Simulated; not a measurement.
**Monolayer TiI2 (1T type, a generated structure): what a tunnelling microscope would see**

Aim: relax monolayer TiI2 (1T type, a generated structure), then simulate its STM images at several biases.

Program: an electronic-structure code. Level of theory: DFT PBE+D3(BJ), scalar-relativistic, plane waves, PAW. These are calculated values, not measurements.

### 1 Starting point

Symmetry: P-3m1, No. 164, trigonal system. The conventional cell has a = 4.062 Å, b = 4.062 Å, c = 23.445 Å, α = 90.00°, β = 90.00°, γ = 120.00°. Around Ti (site symmetry -3m) lie 6 I at 2.91 Å. Around I (site symmetry 3m) lie 3 Ti at 2.91 Å.

Structure file:

```cif
data_structure
_symmetry_space_group_name_H-M 'P-3m1'
_symmetry_Int_Tables_number 164
_cell_length_a 4.0617
_cell_length_b 4.0617
_cell_length_c 23.4450
_cell_angle_alpha 90.000
_cell_angle_beta 90.000
_cell_angle_gamma 120.000
_cell_volume 334.97
loop_
_atom_site_label
_atom_site_type_symbol
_atom_site_symmetry_multiplicity
_atom_site_Wyckoff_symbol
_atom_site_fract_x
_atom_site_fract_y
_atom_site_fract_z
_atom_site_occupancy
Ti1 Ti 1 b 0.00000 0.00000 0.50000 1
I1 I 2 d 0.33333 0.66667 0.57347 1
```

Free-standing sheet.

### 2 Relaxing the sheet and its cell in the plane

The input, input.yaml:

```yaml
crystal:
  lattice:
    - [4.0617216, 0.0, 0.0]
    - [-2.0308608, 3.51755409, 0.0]
    - [0.0, 0.0, 23.4449941918]
  atoms:
    - { symbol: Ti, position: [0.0, 0.0, 0.5], spin: 1.0 }
    - { symbol: I, position: [0.33333333, 0.66666667, 0.5734697173] }
    - { symbol: I, position: [0.66666667, 0.33333333, 0.4265302827] }
basis:
  ecutwfc: 420
  fft_grid_basis: typed
kpoints:
  mp_grid: { grid: [9, 9, 1] }
hamiltonian:
  xc: pbe
  dispersion: d3bj
scf:
  occupations: { method: gaussian, width: 0.05 }
output:
  forces: true
  eigenvalues: true
  populations: true
  stress: true
efield:
  axis: 3
  dipole_correction: true
  ramp_width: 0.04
magnetization:
  spin_polarized: true
relax:
  adjacent_minimum: "off"
  f_tol: 0.02
  max_steps: 60
  cell: { fix: [c, alpha, beta], stress_tol: 0.05 }
```

Launch:

```
dft run input.yaml --threads 1 --pin off --max-ram 2211MiB --backend cpu --events-out ev --progress --plain --runs-dir out
```

The program printed, shortened:

```text
Warning: RAYON_NUM_THREADS=1 ignored (pool sized by the plan → 1); use --threads N
[...]
Pseudopotentials: kind: paw
Pseudopotential: Ti, paw, valence charge 12, recommended cutoff 420 eV (normal), Ti.paw
Pseudopotential: I, paw, valence charge 17, recommended cutoff 420 eV (normal), I.paw
Functional definition: PBE
[...]
Crystal: 3 atoms, lattice volume = 334.966 Å³
Basis set: ecut = 420 eV, 6523 PW (Γ), exchange–correlation on 60×60×320 points (8 copies of the dense FFT grid, shifted against one another)
Bands: 29, of which v1, the nominal top of the filled ones, is band 23 counted from 1 (22 counted from 0)
Symmetry: 6 space group operations
k-points: 12 of 81 (time reversal used)
[...]
Starting moments: Σ|m| = 1 μB on 1 of 3 sites
[...]
SCF iter   1: F=—  HF=-17527.903845 eV  |F-HF|=—  |Δ(HF+E_count)|=         —  Δρ=7.32e-3 (↑7.32e-3 ↓4.11e-3)  dr2=6.16e-1  dr2_m=2.68e-2  M=1.097 μB ∫|m|=1.127 μB  β_m=1.00  ethr=1.23e-3  p=0.000 e·Å  D=6.45e-14 V/Å  ΔV_dip=-0.00 eV  dr2_dipole=2.04e-9  V_vac-E_F(+/−)=4.26/4.26 eV  [...]
spin=Collinear: Resta preconditioning applied to the charge; magnetization (m = ρ↑ − ρ↓) channel mixes plain (no charge-response kernel on spin).
[...]
Dipole field:    D = -0.000000 V/Å  (p = -0.000000 e·Å, saw-weighted, corrected)
Work function:   Φ+ = 3.6377 eV   Φ− = 3.6377 eV
Levels:          The Fermi level and band energies are counted from a zero that moves with the ramp; work functions are not
[...]
--- Forces (eV/Å), atoms counted from 1 ---
  atom   1  Ti     0.00000000     0.00000000     0.00000019
  atom   2  I     -0.00000000    -0.00000000    -0.00349627
  atom   3  I      0.00000000     0.00000000     0.00349606
[...]
--- Stress (GPa, compression-positive) ---
        0.012655      -0.000000       0.000000
       -0.000000       0.012655       0.000000
        0.000000       0.000000      -0.007970
  P = ⅓ Tr σ = 0.0058 GPa (0.058 kbar)
--- Band table (eV; the first three rows and the last of 24) ---
[...]
--- Relaxed structure (4 steps of the walk, 4 accepted, 1 SCFs on fresh bases) ---
  F+E_penalty+E_count = -17528.32559817 eV   max|allowed force component| = 3.496e-3 eV/Å   (the final SCF, on the basis selected at the relaxed cell)
  cell:  # Å, volume = 317.6936 Å³
    - [3.955613629984258, -1.2014683636520122e-33, 6.255887921508001e-83]
    - [-1.977806814992129, 3.4256618911223455, 7.935608893458308e-86]
    - [3.6110120387671004e-82, 2.0901079678963775e-82, 23.4449941918]
  atoms:
    - { symbol: Ti, position: [-3.2811582681305793e-25, -3.642645305133294e-34, 0.4999999992319876] }
    - { symbol: I, position: [0.3333333333333333, 0.6666666666666666, 0.573865675039892] }
    - { symbol: I, position: [0.6666666666666666, 0.3333333333333333, 0.42613432572812027] }
--- Löwdin populations: 3 sites ---
  site symbol       q [e]    m [muB]
     0     Ti     11.4556     1.9668
     1      I     17.1818    -0.0195
     2      I     17.1818    -0.0195
  spilling = 0.003928 (of n_electrons = 46.000000)
```

Run time: 5 min. Hardware: 1 thread of Intel Xeon at 2.50GHz (Skylake/Cascade Lake), shared host; peak memory 0.65 GiB.

Step by step:

| step | E - E(step 1) (eV/cell) | largest force component (eV/Å) |
| --- | --- | --- |
| 1 | 0.0000 | 0.2140 |
| 2 | -0.0206 | 0.1229 |
| 3 | -0.0287 | 0.0298 |
| 4 | -0.0299 | 0.0036 |
| 5 | -0.0292 | 0.0035 |

Step 1 is the start. Step 5 repeats the geometry before it on a plane-wave basis chosen anew for that cell, so its energy need not be comparable with the rows above.

|  | before | after | change |
| --- | --- | --- | --- |
| a (Å) | 4.062 | 3.956 | -2.6 % |
| b (Å) | 4.062 | 3.956 | -2.6 % |
| γ (°) | 120.00 | 120.00 | +0.0 % |
| thickness between outer atoms (Å) | 3.445 | 3.464 | +0.5 % |

The cell repeats along c, and a dipole correction in the vacuum removes the field between the copies.

This gives work function 3.64 eV.

### 3 The cell for the images

Clean surface before relaxation. Layers, bottom to top:

| plane | atoms per cell | height over the lowest (Å) |
| --- | --- | --- |
| 1 | I | 0.00 |
| 2 | Ti | 1.73 |
| 3 | I | 3.46 |

### 4 Relaxing the atoms

The input, input.yaml:

```yaml
crystal:
  lattice:
    - [3.95561363, 0.0, 0.0]
    - [-1.977806815, 3.4256618911, 0.0]
    - [0.0, 0.0, 23.4635606266]
  atoms:
    - { symbol: Ti, position: [0.0, 0.0, 0.4999999988], spin: 1.71 }
    - { symbol: I, position: [0.3333333333, 0.6666666667, 0.5738072256] }
    - { symbol: I, position: [0.6666666667, 0.3333333333, 0.4261927744] }
basis:
  ecutwfc: 420
  fft_grid_basis: typed
kpoints:
  mp_grid: { grid: [9, 9, 1] }
hamiltonian:
  xc: pbe
  dispersion: d3bj
scf:
  occupations: { method: gaussian, width: 0.05 }
output:
  forces: true
  eigenvalues: true
  populations: true
efield:
  axis: 3
  dipole_correction: true
  ramp_width: 0.04
magnetization:
  spin_polarized: true
relax:
  adjacent_minimum: "off"
  f_tol: 0.04
  max_steps: 40
```

Launch:

```
dft run input.yaml --threads 1 --pin off --max-ram 2211MiB --backend cpu --events-out ev --progress --plain --runs-dir out
```

The program printed, shortened:

```text
Warning: RAYON_NUM_THREADS=1 ignored (pool sized by the plan → 1); use --threads N
[...]
[... 4 set-up lines as earlier in the session ...]
[...]
Crystal: 3 atoms, lattice volume = 317.945 Å³
Basis set: ecut = 420 eV, 6295 PW (Γ), exchange–correlation on 54×54×320 points (8 copies of the dense FFT grid, shifted against one another)
Bands: 29, of which v1, the nominal top of the filled ones, is band 23 counted from 1 (22 counted from 0)
[... 1 set-up line as earlier in the session ...]
k-points: 12 of 81 (time reversal used)
[...]
Starting moments: Σ|m| = 1.71 μB on 1 of 3 sites
[...]
Work function:   Φ+ = 3.6377 eV   Φ− = 3.6377 eV
Levels:          The Fermi level and band energies are counted from a zero that moves with the ramp; work functions are not
[...]
--- Forces (eV/Å), atoms counted from 1 ---
  atom   1  Ti     0.00000000    -0.00000000    -0.00000036
  atom   2  I      0.00000000     0.00000000    -0.00348408
  atom   3  I     -0.00000000    -0.00000000     0.00348453
[...]
--- Band table (eV; the first three rows and the last of 24) ---
[...]
--- Relaxed structure (2 steps of the walk, 2 accepted, 0 SCFs on fresh bases) ---
  F+E_penalty+E_count = -17528.32559632 eV   max|allowed force component| = 3.484e-3 eV/Å
  atoms:
    - { symbol: Ti, position: [0.0, 0.0, 0.49999999880000007] }
    - { symbol: I, position: [0.33333333333333326, 0.6666666666666665, 0.5738072256] }
    - { symbol: I, position: [0.6666666666666666, 0.33333333333333326, 0.4261927744] }
--- Löwdin populations: 3 sites ---
  site symbol       q [e]    m [muB]
     0     Ti     11.4556     1.9668
     1      I     17.1818    -0.0195
     2      I     17.1818    -0.0195
  spilling = 0.003928 (of n_electrons = 46.000000)
```

It took 97 s on 1 thread of Intel Xeon at 2.50GHz (Skylake/Cascade Lake), shared host; peak memory 0.62 GiB.

The steps of the relaxation:

| step | energy from step 1 (eV/cell) | largest force component (eV/Å) |
| --- | --- | --- |
| 1 | 0.0000 | 0.0039 |
| 2 | 0.0000 | 0.0035 |

Step 1 is the start.

This gives work function 3.64 eV.

(Continued in part 2 of 2.)
